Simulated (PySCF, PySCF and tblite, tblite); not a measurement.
# C7H14: conformers and averaged spectra

Which conformers does C7H14 (`CCC1CCCC1`) populate, and what do their averaged NMR parameters look like?

Programs: PySCF 2.14.0 with density-fitted response routines of our own, and tblite 0.8.0. All values are computed, except where a source is named. Atoms count from 0 throughout.

### 1 The starting structure

21 atoms, charge 0, multiplicity 1; geometry from: MMFF94s geometry.

Bonds of the start (Å): C0–C1 1.52, C0–H7 1.09, C0–H8 1.10, C0–H9 1.09, C1–C2 1.51, C1–H10 1.11, C1–H11 1.10, C2–C3 1.55, C2–C6 1.52, C2–H12 1.11, C3–C4 1.53, C3–H13 1.09, C3–H14 1.09, C4–C5 1.52, C4–H15 1.10, C4–H16 1.09, C5–C6 1.53, C5–H17 1.09, C5–H18 1.09, C6–H19 1.11, C6–H20 1.09.

### 2 GFN2-xTB relaxation, conformer 1

What the job is given:

```
{"job": {"xc": "GFN2-xTB", "basis": "xTB", "kind": "relax"}, "charge": 0, "multiplicity": 1}
C      2.577800     0.522600    -0.458500
C      1.647500    -0.463600     0.230400
C      0.269500     0.099000     0.512900
C     -0.543900     0.433000    -0.758100
C     -1.999100     0.455000    -0.278100
C     -2.047100    -0.299500     1.039600
C     -0.650400    -0.886900     1.224400
H      3.574700     0.099900    -0.573700
H      2.670100     1.443900     0.126200
H      2.190200     0.782100    -1.448400
H      2.108000    -0.763700     1.190400
H      1.576700    -1.380200    -0.367700
H      0.345800     1.012100     1.131400
H     -0.240300     1.374900    -1.205900
H     -0.418700    -0.351400    -1.502500
H     -2.341000     1.489500    -0.129700
H     -2.653300     0.000300    -1.028600
H     -2.266900     0.394900     1.856600
H     -2.817200    -1.068800     1.056300
H     -0.387400    -1.002800     2.291500
H     -0.604000    -1.873200     0.761900
```

Launch:

```sh
$ OMP_NUM_THREADS=1 python ens_run.py task.json out
```

This one command runs the whole study; its stages follow in the order run.

Standard output:

```text
step      E/eV     max force
  0    -602.57156    0.836
  1    -602.59660    0.220
  2    -602.59915    0.164
  3    -602.60320    0.073
  4    -602.60386    0.061
  5    -602.60449    0.066
  6    -602.60478    0.053
  7    -602.60509    0.032
  8    -602.60509    0.032
  9    -602.60518    0.024
 10    -602.60528    0.017
 11    -602.60533    0.021
 12    -602.60542    0.018
 13    -602.60548    0.021
 14    -602.60553    0.022
 15    -602.60559    0.019
 16    -602.60564    0.017
 17    -602.60568    0.013
 18    -602.60570    0.010
 19    -602.60571    0.008
 20    -602.60572    0.007
 21    -602.60573    0.007
 22    -602.60575    0.008
 23    -602.60576    0.007
 24    -602.60577    0.007
 25    -602.60577    0.006
 26    -602.60578    0.006
 27    -602.60579    0.006
 28    -602.60580    0.008
 29    -602.60581    0.009
 30    -602.60583    0.010
 31    -602.60585    0.011
 32    -602.60587    0.010
 33    -602.60589    0.008
 34    -602.60590    0.007
 35    -602.60591    0.007
 36    -602.60592    0.009
 37    -602.60594    0.009
 38    -602.60596    0.009
 39    -602.60597    0.012
 40    -602.60599    0.011
 41    -602.60600    0.008
 42    -602.60601    0.008
 43    -602.60603    0.009
 44    -602.60604    0.009
 45    -602.60605    0.008
 46    -602.60606    0.007
 47    -602.60607    0.007
 48    -602.60609    0.008
 49    -602.60610    0.008
 50    -602.60611    0.010
 51    -602.60613    0.010
 52    -602.60615    0.011
 53    -602.60617    0.011
 54    -602.60619    0.010
 55    -602.60620    0.009
 56    -602.60621    0.008
 57    -602.60623    0.010
 58    -602.60625    0.009
 59    -602.60627    0.010
 60    -602.60628    0.008
 61    -602.60629    0.007
 62    -602.60630    0.006
 63    -602.60631    0.005
 64    -602.60632    0.006
 65    -602.60632    0.006
 66    -602.60633    0.006
 67    -602.60633    0.005
 68    -602.60634    0.004
```

Relaxing gained 0.035 eV and moved the atoms by 0.04 Å on average (rms).

GFN2-xTB relaxation, conformer 2:

What the job is given:

```
{"job": {"xc": "GFN2-xTB", "basis": "xTB", "kind": "relax"}, "charge": 0, "multiplicity": 1}
C      2.461600    -0.734400     0.224800
C      1.316900     0.248600     0.509500
C      0.315200     0.341900    -0.627800
C     -0.560100    -0.896200    -0.814400
C     -1.669900    -0.767200     0.239700
C     -1.802100     0.729600     0.514200
C     -0.751000     1.420500    -0.360200
H      3.197100    -0.699100     1.038300
H      2.969100    -0.474400    -0.705400
H      2.084800    -1.760600     0.149500
H      1.759200     1.232000     0.691200
H      0.828000    -0.052300     1.456500
H      0.838200     0.576600    -1.548700
H     -1.000500    -0.899700    -1.811700
H     -0.016800    -1.835800    -0.697200
H     -2.611700    -1.191400    -0.119000
H     -1.400600    -1.295000     1.155400
H     -2.804700     1.095600     0.297300
H     -1.601200     0.929400     1.583100
H     -1.211200     1.725200    -1.296100
H     -0.349100     2.323500     0.120700
```

Standard output:

```text
step      E/eV     max force
  0    -602.54033    0.801
  1    -602.56461    0.166
  2    -602.56797    0.111
  3    -602.57008    0.119
  4    -602.57162    0.099
  5    -602.57300    0.082
  6    -602.57367    0.052
  7    -602.57401    0.041
  8    -602.57423    0.030
  9    -602.57423    0.030
 10    -602.57433    0.026
 11    -602.57449    0.029
 12    -602.57458    0.038
 13    -602.57480    0.039
 14    -602.57495    0.033
 15    -602.57507    0.034
 16    -602.57519    0.031
 17    -602.57533    0.030
 18    -602.57544    0.023
 19    -602.57550    0.018
 20    -602.57553    0.016
 21    -602.57557    0.014
 22    -602.57561    0.015
 23    -602.57564    0.013
 24    -602.57567    0.011
 25    -602.57569    0.012
 26    -602.57573    0.016
 27    -602.57576    0.014
 28    -602.57579    0.010
 29    -602.57582    0.012
 30    -602.57585    0.014
 31    -602.57589    0.015
 32    -602.57594    0.016
 33    -602.57599    0.018
 34    -602.57605    0.022
 35    -602.57612    0.023
 36    -602.57621    0.021
 37    -602.57630    0.020
 38    -602.57636    0.024
 39    -602.57642    0.021
 40    -602.57648    0.016
 41    -602.57652    0.012
 42    -602.57655    0.014
 43    -602.57659    0.018
 44    -602.57663    0.019
 45    -602.57669    0.018
 46    -602.57675    0.018
 47    -602.57680    0.016
 48    -602.57685    0.014
 49    -602.57691    0.018
 50    -602.57696    0.015
 51    -602.57699    0.012
 52    -602.57701    0.012
 53    -602.57704    0.011
 54    -602.57706    0.012
 55    -602.57709    0.014
 56    -602.57712    0.015
 57    -602.57716    0.019
 58    -602.57721    0.017
 59    -602.57724    0.011
 60    -602.57727    0.013
 61    -602.57729    0.012
 62    -602.57732    0.014
 63    -602.57735    0.014
 64    -602.57737    0.013
 65    -602.57739    0.011
 66    -602.57741    0.011
 67    -602.57742    0.007
 68    -602.57743    0.008
 69    -602.57745    0.009
 70    -602.57746    0.007
 71    -602.57747    0.009
 72    -602.57749    0.009
 73    -602.57751    0.012
 74    -602.57754    0.012
 75    -602.57757    0.013
 76    -602.57760    0.012
 77    -602.57763    0.014
 78    -602.57767    0.018
 79    -602.57771    0.016
 80    -602.57773    0.009
 81    -602.57774    0.007
 82    -602.57775    0.007
 83    -602.57776    0.008
 84    -602.57777    0.007
 85    -602.57777    0.006
 86    -602.57778    0.005
 87    -602.57778    0.004
 88    -602.57778    0.004
```

The energy fell by 0.037 eV, and the atoms moved 0.08 Å (root mean square).

### 3 GFN2-xTB relaxation, conformer 3

What the job is given:

```
{"job": {"xc": "GFN2-xTB", "basis": "xTB", "kind": "relax"}, "charge": 0, "multiplicity": 1}
C      2.378900     0.287000    -0.589900
C      1.670800    -0.360900     0.596800
C      0.141400    -0.296500     0.572300
C     -0.469800     1.092200     0.375200
C     -1.956900     0.770500     0.181300
C     -1.966800    -0.546300    -0.634500
C     -0.527100    -1.103400    -0.547800
H      3.455200     0.122700    -0.501000
H      2.200400     1.366400    -0.613600
H      2.046400    -0.145500    -1.538600
H      2.019600     0.123900     1.514500
H      1.963600    -1.414800     0.652000
H     -0.215700    -0.688500     1.535000
H     -0.287200     1.765400     1.222400
H     -0.067300     1.554300    -0.537500
H     -2.431500     0.610500     1.170700
H     -2.503600     1.586600    -0.327300
H     -2.698400    -1.262700    -0.212100
H     -2.254400    -0.364300    -1.687700
H     -0.507200    -2.182300    -0.347200
H      0.000300    -0.926800    -1.496100
```

Standard output:

```text
step      E/eV     max force
  0    -602.50848    0.551
  1    -602.52718    0.273
  2    -602.53607    0.209
  3    -602.53793    0.091
  4    -602.53855    0.050
  5    -602.53889    0.046
  6    -602.53919    0.037
  7    -602.53939    0.030
  8    -602.53951    0.022
  9    -602.53957    0.021
 10    -602.53961    0.022
 11    -602.53967    0.020
 12    -602.53976    0.028
 13    -602.53988    0.029
 14    -602.54003    0.030
 15    -602.54020    0.033
 16    -602.54037    0.026
 17    -602.54052    0.027
 18    -602.54064    0.026
 19    -602.54073    0.024
 20    -602.54082    0.023
 21    -602.54092    0.021
 22    -602.54102    0.020
 23    -602.54110    0.018
 24    -602.54114    0.019
 25    -602.54118    0.016
 26    -602.54121    0.011
 27    -602.54124    0.016
 28    -602.54126    0.012
 29    -602.54128    0.010
 30    -602.54130    0.009
 31    -602.54131    0.008
 32    -602.54132    0.007
 33    -602.54132    0.008
 34    -602.54133    0.009
 35    -602.54134    0.009
 36    -602.54135    0.009
 37    -602.54135    0.005
 38    -602.54135    0.005
 39    -602.54136    0.005
 40    -602.54136    0.005
 41    -602.54136    0.004
 42    -602.54137    0.003
```

Gain 0.033 eV; displacement 0.03 Å root mean square.

### 4 Shieldings, conformer 1: mPW1PW91/pcSseg-1 in chloroform

What the job is given:

```
{"job": {"xc": "mPW1PW91", "basis": "pcSseg-1", "solvent": "chloroform", "kind": "nmr", "pop": true}, "charge": 0, "multiplicity": 1}
C      2.583361     0.537779    -0.435736
C      1.652467    -0.474631     0.221845
C      0.264168     0.094077     0.499760
C     -0.548492     0.417834    -0.757276
C     -2.013195     0.446158    -0.293884
C     -2.045950    -0.277533     1.065441
C     -0.653486    -0.885577     1.233398
H      3.572799     0.108311    -0.577274
H      2.681290     1.425165     0.186114
H      2.199998     0.839623    -1.407107
H      2.091971    -0.802688     1.167272
H      1.559712    -1.353474    -0.421082
H      0.366358     1.001945     1.103800
H     -0.250656     1.360084    -1.214101
H     -0.400757    -0.376488    -1.491356
H     -2.363525     1.472708    -0.185898
H     -2.659673    -0.044945    -1.020624
H     -2.233572     0.438460     1.866721
H     -2.827649    -1.035048     1.107288
H     -0.379662    -1.015034     2.279913
H     -0.604428    -1.859786     0.743033
```

Standard output:

```text
coarse grid: 16288 points
cycle   1  E = -274.9852481509  dE =  6.523e-01  |g| = 4.429e-01  |ddm| = 3.886e+00
cycle   2  E = -274.9741116778  dE =  1.114e-02  |g| = 5.036e-01  |ddm| = 8.655e-01
cycle   3  E = -275.0408758193  dE = -6.676e-02  |g| = 3.605e-02  |ddm| = 4.775e-01
cycle   4  E = -275.0410877808  dE = -2.120e-04  |g| = 1.745e-02  |ddm| = 4.500e-02
cycle   5  E = -275.0411553869  dE = -6.761e-05  |g| = 4.791e-03  |ddm| = 1.749e-02
cycle   6  E = -275.0411609021  dE = -5.515e-06  |g| = 3.104e-04  |ddm| = 3.894e-03
final grid: 153664 points
cycle   7  E = -275.0887779631  dE = -6.944e-05  |g| = 7.214e-03  |ddm| = 3.771e-02
cycle   8  E = -275.0887732525  dE =  4.711e-06  |g| = 8.510e-03  |ddm| = 1.443e-02
cycle   9  E = -275.0887919732  dE = -1.872e-05  |g| = 4.232e-04  |ddm| = 7.635e-03
cycle  10  E = -275.0887920033  dE = -3.014e-08  |g| = 2.194e-04  |ddm| = 5.539e-04
cycle  11  E = -275.0887920145  dE = -1.121e-08  |g| = 4.063e-05  |ddm| = 1.989e-04
cycle  12  E = -275.0887920149  dE = -3.873e-10  |g| = 4.124e-06  |ddm| = 3.965e-05
converged SCF energy = -275.0887920149

GIAO shielding tensors (ppm)
atom      isotropic    diamagn.    paramagn.     s11        s22        s33       span
  0 C      170.154     246.399     -76.245    158.316    166.021    186.125     27.810
  1 C      153.570     246.214     -92.644    138.078    151.619    171.014     32.936
  2 C      138.906     249.404    -110.498    116.012    137.448    163.257     47.246
  3 C      151.793     248.650     -96.857    127.654    154.811    172.914     45.260
  4 C      160.340     247.649     -87.309    129.298    174.287    177.434     48.136
  5 C      158.946     248.435     -89.488    130.662    170.717    175.461     44.799
  6 C      147.496     248.369    -100.872    119.175    151.905    171.409     52.234
  7 H       30.583      27.663       2.920     25.802     27.598     38.349     12.546
  8 H       30.891      29.822       1.069     26.702     28.969     37.003     10.301
  9 H       30.688      30.475       0.213     25.713     30.640     35.710      9.997
 10 H       30.007      31.183      -1.177     24.311     29.983     35.726     11.416
 11 H       30.819      31.995      -1.177     26.498     30.655     35.303      8.805
 12 H       30.359      34.508      -4.148     27.019     29.408     34.651      7.632
 13 H       29.787      32.468      -2.681     24.286     29.583     35.491     11.205
 14 H       30.873      32.877      -2.004     25.635     30.745     36.239     10.603
 15 H       30.012      30.225      -0.213     24.704     28.104     37.227     12.522
 16 H       29.975      29.960       0.016     24.791     27.894     37.240     12.449
 17 H       30.106      30.311      -0.205     25.048     28.013     37.259     12.211
 18 H       30.006      29.308       0.697     25.107     27.536     37.374     12.268
 19 H       30.043      31.376      -1.333     25.353     28.317     36.459     11.106
 20 H       30.708      32.201      -1.492     25.997     30.197     35.931      9.934
```

It took 24 s on 1 thread of Arm Neoverse V2, shared host; peak memory 1 GiB.

Key values: HOMO -8.61 eV, LUMO 1.54 eV; dipole 0.07 D.

### 5 Single-point energy, conformer 1: PBE0/def2-SVP in chloroform

The job, as its differences from that of step 4:

```diff
@@ -1,2 +1,2 @@
-{"job": {"xc": "mPW1PW91", "basis": "pcSseg-1", "solvent": "chloroform", "kind": "nmr", "pop": true}, "charge": 0, "multiplicity": 1}
+{"job": {"xc": "PBE0", "basis": "def2-SVP", "solvent": "chloroform", "kind": "sp"}, "charge": 0, "multiplicity": 1}
 C      2.583361     0.537779    -0.435736
```

Standard output:

```text
coarse grid: 16288 points
cycle   1  E = -274.5555209430  dE =  6.017e-01  |g| = 4.088e-01  |ddm| = 4.464e+00
cycle   2  E = -274.5486822727  dE =  6.839e-03  |g| = 4.582e-01  |ddm| = 1.052e+00
cycle   3  E = -274.6051464910  dE = -5.646e-02  |g| = 3.092e-02  |ddm| = 5.467e-01
cycle   4  E = -274.6053040722  dE = -1.576e-04  |g| = 1.638e-02  |ddm| = 5.042e-02
cycle   5  E = -274.6053660254  dE = -6.195e-05  |g| = 4.209e-03  |ddm| = 2.096e-02
cycle   6  E = -274.6053704548  dE = -4.429e-06  |g| = 2.606e-04  |ddm| = 4.740e-03
final grid: 153664 points
cycle   7  E = -274.6498728426  dE = -5.614e-05  |g| = 9.391e-03  |ddm| = 4.780e-02
cycle   8  E = -274.6498654426  dE =  7.400e-06  |g| = 1.089e-02  |ddm| = 2.283e-02
cycle   9  E = -274.6498969312  dE = -3.149e-05  |g| = 5.320e-04  |ddm| = 1.234e-02
cycle  10  E = -274.6498969896  dE = -5.840e-08  |g| = 2.016e-04  |ddm| = 8.223e-04
cycle  11  E = -274.6498969994  dE = -9.858e-09  |g| = 3.499e-05  |ddm| = 2.238e-04
cycle  12  E = -274.6498969997  dE = -3.066e-10  |g| = 4.670e-06  |ddm| = 5.391e-05
converged SCF energy = -274.6498969997
```

Run time: 10 s. Hardware: 1 thread of Arm Neoverse V2, shared host; peak memory 0.76 GiB.

Key values: HOMO -8.53 eV, LUMO 1.81 eV; dipole 0.06 D.

### 6 Shieldings, conformer 2: mPW1PW91/pcSseg-1 in chloroform

What the job is given:

```
{"job": {"xc": "mPW1PW91", "basis": "pcSseg-1", "solvent": "chloroform", "kind": "nmr", "pop": false}, "charge": 0, "multiplicity": 1}
C      2.480613    -0.693338     0.202872
C      1.298982     0.212461     0.530212
C      0.302714     0.323797    -0.627359
C     -0.570140    -0.925191    -0.777621
C     -1.697165    -0.753301     0.249705
C     -1.786700     0.757516     0.532528
C     -0.744943     1.413120    -0.380037
H      3.168576    -0.739260     1.044336
H      3.022144    -0.314512    -0.661719
H      2.150262    -1.705044    -0.019819
H      1.679405     1.210284     0.762832
H      0.788212    -0.162588     1.417706
H      0.864168     0.525149    -1.544551
H     -0.986097    -0.952233    -1.786049
H     -0.014026    -1.847493    -0.620569
H     -2.637990    -1.146489    -0.134124
H     -1.465919    -1.299063     1.164624
H     -2.785047     1.146780     0.335681
H     -1.554370     0.964174     1.577358
H     -1.205007     1.690844    -1.329911
H     -0.316592     2.311327     0.063435
```

Standard output:

```text
coarse grid: 16288 points
cycle   1  E = -274.9840841867  dE =  6.562e-01  |g| = 4.454e-01  |ddm| = 3.863e+00
cycle   2  E = -274.9690638340  dE =  1.502e-02  |g| = 5.211e-01  |ddm| = 8.737e-01
cycle   3  E = -275.0399757065  dE = -7.091e-02  |g| = 4.021e-02  |ddm| = 4.956e-01
cycle   4  E = -275.0402506545  dE = -2.749e-04  |g| = 1.759e-02  |ddm| = 5.035e-02
cycle   5  E = -275.0403183943  dE = -6.774e-05  |g| = 5.118e-03  |ddm| = 1.777e-02
cycle   6  E = -275.0403247222  dE = -6.328e-06  |g| = 4.246e-04  |ddm| = 4.177e-03
final grid: 153664 points
cycle   7  E = -275.0871688777  dE = -6.703e-05  |g| = 7.356e-03  |ddm| = 3.634e-02
cycle   8  E = -275.0871628464  dE =  6.031e-06  |g| = 8.943e-03  |ddm| = 1.457e-02
cycle   9  E = -275.0871832887  dE = -2.044e-05  |g| = 4.402e-04  |ddm| = 7.938e-03
cycle  10  E = -275.0871833224  dE = -3.370e-08  |g| = 2.179e-04  |ddm| = 5.925e-04
cycle  11  E = -275.0871833334  dE = -1.099e-08  |g| = 4.201e-05  |ddm| = 1.938e-04
cycle  12  E = -275.0871833338  dE = -4.170e-10  |g| = 5.885e-06  |ddm| = 4.344e-05
converged SCF energy = -275.0871833338

GIAO shielding tensors (ppm)
atom      isotropic    diamagn.    paramagn.     s11        s22        s33       span
  0 C      171.007     246.173     -75.166    156.986    168.744    187.291     30.305
  1 C      156.898     248.123     -91.225    136.449    161.477    172.768     36.320
  2 C      140.320     247.871    -107.551    126.038    136.364    158.559     32.521
  3 C      155.420     248.175     -92.755    130.675    161.036    174.549     43.874
  4 C      162.398     247.852     -85.455    130.675    174.297    182.221     51.547
  5 C      161.423     248.090     -86.668    131.058    173.578    179.632     48.574
  6 C      148.490     247.970     -99.480    121.726    150.412    173.332     51.606
  7 H       30.642      28.090       2.552     25.794     27.678     38.454     12.660
  8 H       30.966      29.496       1.470     26.640     28.739     37.519     10.879
  9 H       30.689      30.362       0.327     25.520     30.623     35.925     10.405
 10 H       30.672      32.128      -1.456     24.627     30.924     36.464     11.837
 11 H       30.647      32.685      -2.038     25.414     32.342     34.185      8.771
 12 H       30.079      33.834      -3.755     25.833     28.541     35.864     10.031
 13 H       30.283      31.819      -1.537     24.886     28.058     37.904     13.018
 14 H       30.072      32.143      -2.072     25.081     29.253     35.880     10.799
 15 H       30.028      29.781       0.248     24.595     27.835     37.655     13.060
 16 H       30.047      30.906      -0.859     25.734     27.597     36.810     11.076
 17 H       30.040      29.518       0.522     24.779     27.668     37.673     12.894
 18 H       30.074      30.801      -0.727     26.025     27.410     36.789     10.764
 19 H       30.033      31.487      -1.454     24.888     27.865     37.346     12.457
 20 H       30.303      31.587      -1.284     26.040     28.237     36.633     10.594
```

Wall time 23 s (1 thread of Arm Neoverse V2, shared host); peak memory 1.1 GiB.

Key values: HOMO -8.53 eV, LUMO 1.45 eV; dipole 0.04 D.

### 7 Single-point energy, conformer 2: PBE0/def2-SVP in chloroform

The job, as its differences from that of step 6:

```diff
@@ -1,2 +1,2 @@
-{"job": {"xc": "mPW1PW91", "basis": "pcSseg-1", "solvent": "chloroform", "kind": "nmr", "pop": false}, "charge": 0, "multiplicity": 1}
+{"job": {"xc": "PBE0", "basis": "def2-SVP", "solvent": "chloroform", "kind": "sp"}, "charge": 0, "multiplicity": 1}
 C      2.480613    -0.693338     0.202872
```

Standard output:

```text
coarse grid: 16288 points
cycle   1  E = -274.5541233807  dE =  6.055e-01  |g| = 4.113e-01  |ddm| = 4.437e+00
cycle   2  E = -274.5440039115  dE =  1.012e-02  |g| = 4.744e-01  |ddm| = 1.046e+00
cycle   3  E = -274.6040166187  dE = -6.001e-02  |g| = 3.457e-02  |ddm| = 5.628e-01
cycle   4  E = -274.6042230498  dE = -2.064e-04  |g| = 1.669e-02  |ddm| = 5.920e-02
cycle   5  E = -274.6042867016  dE = -6.365e-05  |g| = 4.500e-03  |ddm| = 2.185e-02
cycle   6  E = -274.6042917918  dE = -5.090e-06  |g| = 3.664e-04  |ddm| = 5.089e-03
final grid: 153664 points
cycle   7  E = -274.6480435721  dE = -5.504e-05  |g| = 9.566e-03  |ddm| = 4.676e-02
cycle   8  E = -274.6480339821  dE =  9.590e-06  |g| = 1.143e-02  |ddm| = 2.282e-02
cycle   9  E = -274.6480683165  dE = -3.433e-05  |g| = 5.638e-04  |ddm| = 1.284e-02
cycle  10  E = -274.6480683829  dE = -6.635e-08  |g| = 2.036e-04  |ddm| = 9.215e-04
cycle  11  E = -274.6480683929  dE = -1.002e-08  |g| = 3.798e-05  |ddm| = 2.251e-04
cycle  12  E = -274.6480683932  dE = -3.611e-10  |g| = 7.025e-06  |ddm| = 6.231e-05
converged SCF energy = -274.6480683932
```

Wall time 10 s (1 thread of Arm Neoverse V2, shared host); peak memory 0.78 GiB.

This run: HOMO -8.44 eV, LUMO 1.70 eV; dipole 0.02 D.

(Continued in part 2 of 2.)
